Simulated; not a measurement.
**r2SCAN0/STO-3G run of InCl (SMILES [Cl][In])**

What is the electronic atomisation energy of InCl at r2SCAN0/STO-3G? 

Program for the calculation: unnamed code.

34 further runs of the same task are left out: 5 that didn't finish, 29 set aside as unsound or not needed.

## (1) The system as given

The species is InCl (2 atoms), meant as a singlet with charge 0. SMILES: `[Cl][In]`. The shape comes from GFN2-xTB, which is rough for such elements, and wasn't checked as a minimum.

Bond lengths: Cl1–In2 2.386 Å.

## (2) A single-point energy at r2SCAN0/STO-3G

in.yaml reads:

```yaml
crystal:
  periodic: [false, false, false]
  atoms:
    - symbol: Cl
      position_ang: [0.000000, 0.000000, 0.000000]
    - symbol: In
      position_ang: [0.000000, 0.000000, 2.385660]
basis:
  gaussian: {orbitals: STO-3G}
hamiltonian: {xc: {name: r2SCAN0}}
accuracy: high
```

Launch:

```bash
dft run in.yaml --threads 1 --pin off --max-ram 2610MiB --events-out events.jsonl --progress --plain --runs-dir runs
```

Output:

```text
Warning: RAYON_NUM_THREADS=1 ignored (pool sized by the plan → 1); use --threads N
Functional definition: r2SCAN0
  name "r2SCAN0"
  parameter a = 0.25
  parameter k0 = 0.174
  parameter k1 = 0.065
  parameter a1 = 4.9479
  exchange = (1 - a)*r2scan_x(k0 = k0, k1 = k1, a1 = a1) + a*exact_x
  correlation = r2scan_c
637 factors; integrals over basis functions are off by at most 7.3e-9 eV
mean field evaluation 1: about -167087.4130 eV, gradient 9.5e0 eV
mean field evaluation 2: about -167087.6071 eV, gradient 1.0e1 eV
mean field evaluation 4: about -167088.2272 eV, gradient 1.5e-1 eV
mean field evaluation 8: about -167088.2479 eV, gradient 2.5e-3 eV
mean field evaluation 16: about -167088.2479 eV, gradient 2.7e-8 eV
mean field -167088.24792978 eV, -6140.3798549373 hartree, gradient 2.5e-8 eV, S^2 0.000000; 0 other end points of the search recorded, 0 dependent functions left out
reference -167088.24793003 eV, -6140.3798549466 hartree; 33, 33 occupied and 3, 3 virtual orbitals, 637 factors
Total energy: -167088.24793003 eV, -6140.3798549466 hartree
```

Run time: 3.6 s. Hardware: 1 thread of Arm Neoverse V2, shared host; peak memory 0.15 GiB.

## (3) The Cl atom

job.yaml reads:

```yaml
crystal:
  periodic: [false, false, false]
  atoms:
    - symbol: Cl
      position_ang: [0.000000, 0.000000, 0.000000]
basis:
  gaussian:
    orbitals: STO-3G
magnetization:
  spin_polarized: true
  initial_magnetization: 1
hamiltonian:
  xc: {name: r2SCAN0}
accuracy: high
```

Run the same way, it converges to -455.13078 Eh (log not shown).

## (4) The In atom, same level

in.yaml reads:

```yaml
basis:
  gaussian: {orbitals: STO-3G}
crystal:
  periodic: [false, false, false]
  atoms:
    - symbol: In
      position_ang: [0.000000, 0.000000, 0.000000]
magnetization: {spin_polarized: true, initial_magnetization: 1}
hamiltonian: {xc: {name: r2SCAN0}}
accuracy: high
```

Run the same way, it converges to -5685.00939 Eh (log not shown).

## (5) What came out

At r2SCAN0/STO-3G:

| quantity | value |
| --- | --- |
| molecule: total energy | -6140.37985 Eh |
| Cl atom: total energy | -455.13078 Eh |
| Cl atom: ⟨S²⟩ | 0.750 |
| In atom: total energy | -5685.00939 Eh |
| In atom: ⟨S²⟩ | 0.750 |
| electronic atomisation energy | 6.522 eV |

**Reading.** Taking the molecule apart into free atoms costs 6.52 eV (629 kJ/mol), before zero-point energy and without spin-orbit coupling. In a minimal basis such a difference can be off by several eV, whatever the method. Relativity is left out (molecule) although the molecule holds a heavy atom. Relativity is left out (In atom) although the molecule holds a heavy atom.
